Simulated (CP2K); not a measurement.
# GeSi2H7Cl (SMILES [SiH3][GeH2][SiH2]Cl): PM3

What is the energy change on altering one bond length of GeSi2H7Cl at PM3? 

The results are computed with CP2K 2026.2.

2 further runs of the same task are left out: 2 set aside as unsound or not needed.

### 1 The system as given

GeSi2H7Cl: 11 atoms, total charge 0, spin state singlet. As SMILES, `[SiH3][GeH2][SiH2]Cl`. The shape comes from a force field and isn't a relaxed structure. This is one conformer, not always the lowest.

Bond lengths: Si1–Ge2 2.247 Å, Ge2–Si3 2.307 Å, Si3–Cl4 2.018 Å, Si1–H5 1.515 Å, Si1–H6 1.503 Å, Si1–H7 1.496 Å, Ge2–H8 1.508 Å, Ge2–H9 1.591 Å, Si3–H10 1.483 Å, Si3–H11 1.490 Å. Some angles: Si1–Ge2–Si3 108.2°, Ge2–Si3–Cl4 112.1°, Si1–Ge2–H8 110.8°, Si1–Ge2–H9 108.7°, Si3–Ge2–H8 108.9°, Si3–Ge2–H9 111.2°, Ge2–Si1–H5 110.8°, Ge2–Si1–H6 112.1°, Ge2–Si1–H7 111.6°, Ge2–Si3–H10 108.4°.

### 2 A single-point energy at PM3

Contents of qs.inp:

```
&GLOBAL
   PROJECT_NAME qs
   RUN_TYPE ENERGY
   PRINT_LEVEL MEDIUM
&END GLOBAL

&FORCE_EVAL
   METHOD Quickstep
   &DFT
      CHARGE 0
      MULTIPLICITY 1
      &QS
         METHOD PM3
         EPS_DEFAULT 1.0E-10
         &SE
            &COULOMB
               CUTOFF [angstrom] 50
               RC_RANGE [angstrom] 0
            &END COULOMB
            &EXCHANGE
               CUTOFF [angstrom] 50
               RC_RANGE [angstrom] 0
            &END EXCHANGE
         &END SE
      &END QS
      &POISSON
         PERIODIC NONE
         POISSON_SOLVER ANALYTIC
      &END POISSON
      &SCF
         SCF_GUESS ATOMIC
         EPS_SCF 1.0E-07
         MAX_SCF 80
         ADDED_MOS 4
         &DIAGONALIZATION
            ALGORITHM STANDARD
         &END DIAGONALIZATION
         &MIXING
            METHOD DIRECT_P_MIXING
            ALPHA 0.4
         &END MIXING
      &END SCF
      &PRINT
         &MOMENTS
            PERIODIC F
            REFERENCE COM
            MAX_MOMENT 1
         &END MOMENTS
         &MO ON
            ENERGIES T
            OCCUPATION_NUMBERS T
            NDIGITS 6
            &EACH
               QS_SCF 0
            &END EACH
            ADD_LAST NUMERIC
         &END MO
         &HIRSHFELD OFF
         &END HIRSHFELD
      &END PRINT
   &END DFT
   &SUBSYS
      &CELL
         ABC [angstrom] 14.3 14.8 14.7
         PERIODIC NONE
      &END CELL
      &COORD
         UNIT bohr
         Si    -2.2211841     2.5673819     0.8254324
         Ge     0.0993996    -0.8836359     1.6811004
         Si     2.3186940    -1.9539768    -1.9144815
         Cl     0.0160627    -2.6142471    -4.8813516
         H     -4.0315417     2.0675494    -1.3345246
         H     -3.7851214     3.3816649     3.0509628
         H     -0.5926181     4.7588973     0.0946753
         H     -1.5743308    -3.0694821     2.4180935
         H      1.9571893    -0.2543571     3.9602990
         H      4.0838871     0.1383280    -2.5182490
         H      3.8527736    -4.2456477    -1.3430284
      &END COORD
      &TOPOLOGY
         &CENTER_COORDINATES
         &END CENTER_COORDINATES
      &END TOPOLOGY
   &END SUBSYS
&END FORCE_EVAL
```

Launch:

```bash
$ OMP_NUM_THREADS=1 cp2k.psmp -i qs.inp > qs.out 2>&1
```

The log of the run:

```text
CP2K| version string:                                       CP2K version 2026.2
[...]
 GLOBAL| Method name                                                        CP2K
[...]
 GLOBAL| Run type                                                         ENERGY
[...]
                             - Atoms:                                         11
[...]
                             - Spherical basis functions:                     23
[...]
 Number of electrons:                                                         26
[...]
     1 P_Mix/Diag. 0.40E+00    0.0     0.70050063       -19.9411343736 -1.99E+01
[...]
    24 DIIS/Diag.  0.34E-07    0.0     0.00000005       -24.1445193212 -2.49E-14
  *** SCF run converged in    24 steps ***
  Core-core repulsion energy [eV]:                           1154.37373598484010
  Core Hamiltonian energy [eV]:                              -943.99804924333125
  Two-electron integral energy [eV]:                        -1734.76294004307897
  Electronic energy [eV]:                                   -1811.37951926487062
  Total energy [eV]:                                         -657.00578328003053
  Atomic reference energy [eV]:                               656.65440033695199
  Heat of formation [kcal/mol]:                                -8.10308380818217
[...]
 SE_DIPOLE| Moment [Debye]         -1.21289454      -0.45222132      -0.56845012
 SE_DIPOLE| Derivative [a.u.]       0.00000000       0.00000000       0.00000000
 ENERGY| Total FORCE_EVAL ( QS ) energy [hartree]            -24.144519321156537
[...]
```

Run time: 0.42 s. Hardware: 1 thread of Arm Neoverse N1, shared host; peak memory 0.14 GiB.

### 3 The distorted shape, same level

Contents of molecule.inp:

```
&GLOBAL
    PROJECT molecule
    RUN_TYPE ENERGY
    PRINT_LEVEL MEDIUM
&END GLOBAL

&FORCE_EVAL
    METHOD QUICKSTEP
    &DFT
        CHARGE 0
        MULTIPLICITY 1
        &QS
            METHOD PM3
            EPS_DEFAULT 1.0E-10
            &SE
                &COULOMB
                    CUTOFF [angstrom] 50
                    RC_RANGE [angstrom] 0
                &END COULOMB
                &EXCHANGE
                    CUTOFF [angstrom] 50
                    RC_RANGE [angstrom] 0
                &END EXCHANGE
            &END SE
        &END QS
        &POISSON
            PERIODIC NONE
            POISSON_SOLVER ANALYTIC
        &END POISSON
        &SCF
            SCF_GUESS ATOMIC
            EPS_SCF 1.0E-07
            MAX_SCF 80
            ADDED_MOS 4
            &DIAGONALIZATION
                ALGORITHM STANDARD
            &END DIAGONALIZATION
            &MIXING
                METHOD DIRECT_P_MIXING
                ALPHA 0.4
            &END MIXING
        &END SCF
        &PRINT
            &MOMENTS
                PERIODIC F
                REFERENCE COM
                MAX_MOMENT 1
            &END MOMENTS
            &MO ON
                ENERGIES T
                OCCUPATION_NUMBERS T
                NDIGITS 6
                &EACH
                    QS_SCF 0
                &END EACH
                ADD_LAST NUMERIC
            &END MO
            &HIRSHFELD OFF
            &END HIRSHFELD
        &END PRINT
    &END DFT
    &SUBSYS
        &CELL
            ABC [angstrom] 14.3 14.8 15.6
            PERIODIC NONE
        &END CELL
        &COORD
            UNIT bohr
            Si    -0.8395619     2.9635573     2.6056111
            Ge     1.4810218    -0.4874605     3.4612791
            Si     3.7003162    -1.5578014    -0.1343028
            Cl     0.0160627    -2.6142471    -4.8813516
            H     -2.6499195     2.4637248     0.4456541
            H     -2.4034992     3.7778403     4.8311415
            H      0.7890041     5.1550727     1.8748540
            H     -0.1927086    -2.6733067     4.1982723
            H      3.3388116     0.1418183     5.7404777
            H      5.4655094     0.5345034    -0.7380703
            H      5.2343959    -3.8494723     0.4371503
        &END COORD
        &TOPOLOGY
            &CENTER_COORDINATES
            &END CENTER_COORDINATES
        &END TOPOLOGY
    &END SUBSYS
&END FORCE_EVAL
```

Launch:

```bash
$ OMP_NUM_THREADS=1 cp2k.psmp -i molecule.inp -o molecule.out
```

The log of the run:

```text
CP2K| version string:                                       CP2K version 2026.2
[...]
 GLOBAL| Method name                                                        CP2K
[...]
 GLOBAL| Run type                                                         ENERGY
[...]
                             - Atoms:                                         11
[...]
                             - Spherical basis functions:                     23
[...]
 Number of electrons:                                                         26
[...]
     1 P_Mix/Diag. 0.40E+00    0.0     0.72544759       -20.0498227246 -2.00E+01
[...]
    27 DIIS/Diag.  0.24E-07    0.0     0.00000005       -24.0213864615 -5.33E-14
  *** SCF run converged in    27 steps ***
  Core-core repulsion energy [eV]:                           1050.85611777093550
  Core Hamiltonian energy [eV]:                              -943.03493737986980
  Two-electron integral energy [eV]:                        -1522.95269632089708
  Electronic energy [eV]:                                   -1704.51128554031834
  Total energy [eV]:                                         -653.65516776938296
  Atomic reference energy [eV]:                               656.65440033695199
  Heat of formation [kcal/mol]:                                69.16395156326347
[...]
 SE_DIPOLE| Moment [Debye]         -2.82356270      -1.40389576      -3.83302915
 SE_DIPOLE| Derivative [a.u.]       0.00000000       0.00000000       0.00000000
 ENERGY| Total FORCE_EVAL ( QS ) energy [hartree]            -24.021386461456704
[...]
```

Run time: 0.42 s. Hardware: 1 thread of Arm Neoverse N1, shared host; peak memory 0.14 GiB.

### 4 Results

Level: PM3.

| quantity | value |
| --- | --- |
| first shape: total energy | -24.14452 Eh |
| first shape: dipole moment | 1.41 D |
| first shape: HOMO energy | -9.78 eV |
| first shape: LUMO energy | -2.46 eV |
| first shape: HOMO–LUMO gap | 7.32 eV |
| first shape: heat of formation | -8.1 kcal/mol |
| distorted shape: total energy | -24.02139 Eh |
| distorted shape: dipole moment | 4.96 D |
| distorted shape: HOMO energy | -9.49 eV |
| distorted shape: LUMO energy | -3.25 eV |
| distorted shape: HOMO–LUMO gap | 6.23 eV |
| distorted shape: heat of formation | 69.2 kcal/mol |
| energy change with the Si3–Cl4 bond stretched from 2.018 to 3.229 Å | 3.351 eV |

One bond (distorted shape) is far stretched, which a spin-restricted single reference describes badly. With the Si3–Cl4 bond stretched from 2.018 to 3.229 Å the energy rises by 3.35 eV (323 kJ/mol). The first shape isn't relaxed at this level, so the change isn't measured from a minimum. A restricted reference can't describe the breaking bond well at this length.
